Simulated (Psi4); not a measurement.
# CH5BO2 (SMILES COBO) at TPSSh/cc-pVDZ

What is the vertical ionisation energy of CH5BO2 at TPSSh/cc-pVDZ? 

Program for the calculation: Psi4 1.11.

1 further run of the same task is left out (set aside as unsound or not needed). Runs told in other sessions of the task aren't counted.

## (1) The system as given

CH5BO2 has 9 atoms, charge 0, and is taken as a singlet. As SMILES, `COBO`. Geometry: relaxed at PBE0-D4/def2-TZVP. This is one conformer, not always the lowest.

Bond lengths: C1–O2 1.410 Å, O2–B3 1.356 Å, B3–O4 1.356 Å, C1–H5 1.094 Å, C1–H6 1.092 Å, C1–H7 1.092 Å, B3–H8 1.199 Å, O4–H9 0.962 Å. Some angles: C1–O2–B3 121.7°, O2–B3–O4 119.6°, O2–C1–H5 111.5°, O2–C1–H6 109.2°, O2–C1–H7 109.3°, O2–B3–H8 121.8°, O4–B3–H8 118.6°, B3–O4–H9 112.1°, H5–C1–H6 109.1°, H5–C1–H7 109.0°.

## (2) Energy and forces at TPSSh/cc-pVDZ

Contents of input.json:

```json
{
 "schema_name": "qcschema_input",
 "schema_version": 1,
 "molecule": {
  "schema_name": "qcschema_molecule",
  "schema_version": 2,
  "symbols": ["C", "O", "B", "O", "H", "H", "H", "H", "H"],
  "geometry": [0.53252482, 1.51537138, -1.9981964, -0.21448392, 0.85944744, 0.47432126, -0.25492405, -1.57622056, 1.26914007, -0.99135032, -2.11365867, 3.66323409, 1.07355341, -0.15080014, -3.0946155, 2.13803614, 2.80888891, -1.90144243, -1.02952279, 2.47081691, -2.95118529, 0.34752063, -3.2850999, -0.08995096, -1.43411316, -0.61661763, 4.59619188],
  "molecular_charge": 0,
  "molecular_multiplicity": 1,
  "fix_symmetry": "c1",
  "fix_com": true,
  "fix_orientation": true
 },
 "driver": "gradient",
 "model": {
  "method": "tpssh",
  "basis": "cc-pVDZ"
 },
 "keywords": {
  "puream": true,
  "e_convergence": 1e-09,
  "d_convergence": 1e-08,
  "scf_type": "pk",
  "dft_radial_points": 99,
  "dft_spherical_points": 590,
  "scf_properties": ["QUADRUPOLE", "LOWDIN_CHARGES", "WIBERG_LOWDIN_INDICES"]
 }
}
```

The run is started by

```
$ psi4 --qcschema input.json -n 1 --memory 2200MB
```

stdout:

```text
[...]
  Running in c1 symmetry.
[...]
  Nuclear repulsion =  115.438950572107530
[...]
  Multiplicity = 1
[...]
  Nalpha       = 16
  Nbeta        = 16
[...]
    Number of basis functions: 81
[...]
   @RKS iter   1:  -216.24961232064786   -4.12174e-01   9.83619e-03 DIIS/ADIIS
[...]
   @RKS iter  11:  -216.51917316592903   -9.94760e-13   2.97366e-09 DIIS
[...]
    Orbital Energies [Eh]
    ---------------------
    Doubly Occupied:
       1A    -19.074439     2A    -19.070356     3A    -10.176597
       4A     -6.726387     5A     -1.021425     6A     -0.987828
       7A     -0.679626     8A     -0.535713     9A     -0.495159
      10A     -0.449009    11A     -0.439867    12A     -0.362012
      13A     -0.342972    14A     -0.339591    15A     -0.297153
      16A     -0.275464
[...]
  @RKS Final Energy:  -216.51917316592903
   => Energetics <=
    Nuclear Repulsion Energy =            115.4389505721075295
    One-Electron Energy =                -523.6140459822287312
    Two-Electron Energy =                 217.5688723352798775
    DFT Exchange-Correlation Energy =     -25.9129500910876764
    Empirical Dispersion Energy =           0.0000000000000000
    VV10 Nonlocal Energy =                  0.0000000000000000
    Total Energy =                       -216.5191731659290326
[...]
 Multipole Moments:
 ------------------------------------------------------------------------------------
     Multipole            Electronic (a.u.)      Nuclear  (a.u.)        Total (a.u.)
 ------------------------------------------------------------------------------------
 L = 1.  Multiply by 2.5417464519 to convert [e a0] to [Debye]
 Dipole X            :          6.6723568           -6.6306710            0.0416858
 Dipole Y            :          8.2131000           -7.5953762            0.6177238
 Dipole Z            :        -24.3189311           24.0159624           -0.3029686
 Magnitude           :                                                    0.6892825
 L = 2.  Multiply by 1.3450342976 to convert [e a0^2] to [Debye ang]
 Quadrupole XX       :        -36.7023288           19.2177417          -17.4845871
 Quadrupole XY       :        -25.3990082           25.1817394           -0.2172689
[...]
  -Total Gradient:
     Atom            X                  Y                   Z
    ------   -----------------  -----------------  -----------------
       1       -0.001118264771     0.000094841800     0.003241444604
       2        0.002932584337    -0.007982696520    -0.006519073951
       3       -0.001799957411     0.003962285704     0.004089632029
       4        0.000041072481     0.011184486180    -0.003168425717
       5       -0.001670333739     0.005090778349     0.003465001222
       6       -0.004880617445    -0.004154819897    -0.000452470869
       7        0.004885571932    -0.003125981089     0.002761637084
       8       -0.000501846035     0.003267244854     0.000693418117
       9        0.002108936464    -0.008328578843    -0.004104100984
[...]
```

Wall time 41 s (1 thread of AMD EPYC 9R45 (Zen 5), shared host); peak memory 1.2 GiB.

## (3) The doublet cation at the same level

Contents of job.in:

```
memory 2.2 GB

molecule {
  1 2
  C      0.53252482     1.51537138    -1.99819640
  O     -0.21448392     0.85944744     0.47432126
  B     -0.25492405    -1.57622056     1.26914007
  O     -0.99135032    -2.11365867     3.66323409
  H      1.07355341    -0.15080014    -3.09461550
  H      2.13803614     2.80888891    -1.90144243
  H     -1.02952279     2.47081691    -2.95118529
  H      0.34752063    -3.28509990    -0.08995096
  H     -1.43411316    -0.61661763     4.59619188
  units bohr
  symmetry c1
  no_reorient
  no_com
}

set basis cc-pVDZ
set reference uks
set puream true
set e_convergence 1e-09
set d_convergence 1e-08
set scf_type pk
set dft_radial_points 99
set dft_spherical_points 590
set maxiter 100

E = gradient("tpssh")
```

The run is started by

```
$ psi4 -n 1 job.in job.out
```

job.out:

```text
[...]
  Running in c1 symmetry.
[...]
  Nuclear repulsion =  115.438950572107530
[...]
  Multiplicity = 2
[...]
  Nalpha       = 16
  Nbeta        = 15
[...]
    Number of basis functions: 81
[...]
   @UKS iter   1:  -215.98679883663831   -1.49361e-01   7.18615e-03 ADIIS/DIIS
[...]
   @UKS iter  16:  -216.13072032681137   -9.35074e-12   6.90634e-09 DIIS
[...]
   @S^2 Observed:                7.618255183E-01
[...]
  @UKS Final Energy:  -216.13072032681137
   => Energetics <=
    Nuclear Repulsion Energy =            115.4389505721075295
    One-Electron Energy =                -514.6631537469676232
    Two-Electron Energy =                 208.6636334034761262
    DFT Exchange-Correlation Energy =     -25.5701505554273680
    Empirical Dispersion Energy =           0.0000000000000000
    VV10 Nonlocal Energy =                  0.0000000000000000
    Total Energy =                       -216.1307203268113710
  UHF NO Occupations:
  HONO-2 :   14  A 1.9996659
  HONO-1 :   15  A 1.9950560
[...]
 Multipole Moments:
 ------------------------------------------------------------------------------------
     Multipole            Electronic (a.u.)      Nuclear  (a.u.)        Total (a.u.)
 ------------------------------------------------------------------------------------
 L = 1.  Multiply by 2.5417464519 to convert [e a0] to [Debye]
 Dipole X            :          6.5212362           -6.6306710           -0.1094348
 Dipole Y            :          8.1990488           -7.5953762            0.6036726
 Dipole Z            :        -23.8127709           24.0159624            0.2031915
 Magnitude           :                                                    0.6462843
[...]
  -Total Gradient:
     Atom            X                  Y                   Z
    ------   -----------------  -----------------  -----------------
       1       -0.004804526451     0.031930783203     0.000985298648
       2        0.000960453343    -0.052025614995     0.012625272794
       3       -0.008043542775     0.064442512655     0.006231883886
       4       -0.002355354652     0.001684225371     0.006945868904
       5        0.000005256406     0.004960012824    -0.000510566454
       6       -0.005324861288    -0.016671292864    -0.005829602343
       7        0.011171711392    -0.014831993158    -0.000253762444
       8        0.001162943798    -0.004139991336    -0.002292099532
       9        0.007225302827    -0.015341133625    -0.017896199322
[...]
```

It took 90 s on 1 thread of AMD EPYC 9R45 (Zen 5), shared host; peak memory 1.2 GiB.

## (4) What came out

At TPSSh/cc-pVDZ:

| quantity | value |
| --- | --- |
| singlet CH5BO2: total energy | -216.51917 Eh |
| singlet CH5BO2: dipole moment | 1.75 D |
| singlet CH5BO2: HOMO energy | -7.50 eV |
| singlet CH5BO2: LUMO energy | 1.01 eV |
| singlet CH5BO2: HOMO–LUMO gap | 8.51 eV |
| singlet CH5BO2: largest force on an atom | 0.598 eV/Å |
| doublet cation: total energy | -216.13072 Eh |
| doublet cation: HOMO energy (highest over α and β) | -15.23 eV |
| doublet cation: LUMO energy (lowest over α and β) | -13.63 eV |
| doublet cation: ⟨S²⟩ | 0.762 |
| doublet cation: largest force on an atom | 3.355 eV/Å |
| vertical ionisation energy (to the doublet cation) | 10.570 eV |

The vertical ionisation energy comes to 10.57 eV (1020 kJ/mol). The largest force (singlet CH5BO2) is 0.60 eV/Å: the shape isn't a stationary point for this species at this level. The negative HOMO energy of the first species, 7.50 eV, lies 3.07 eV below that difference.
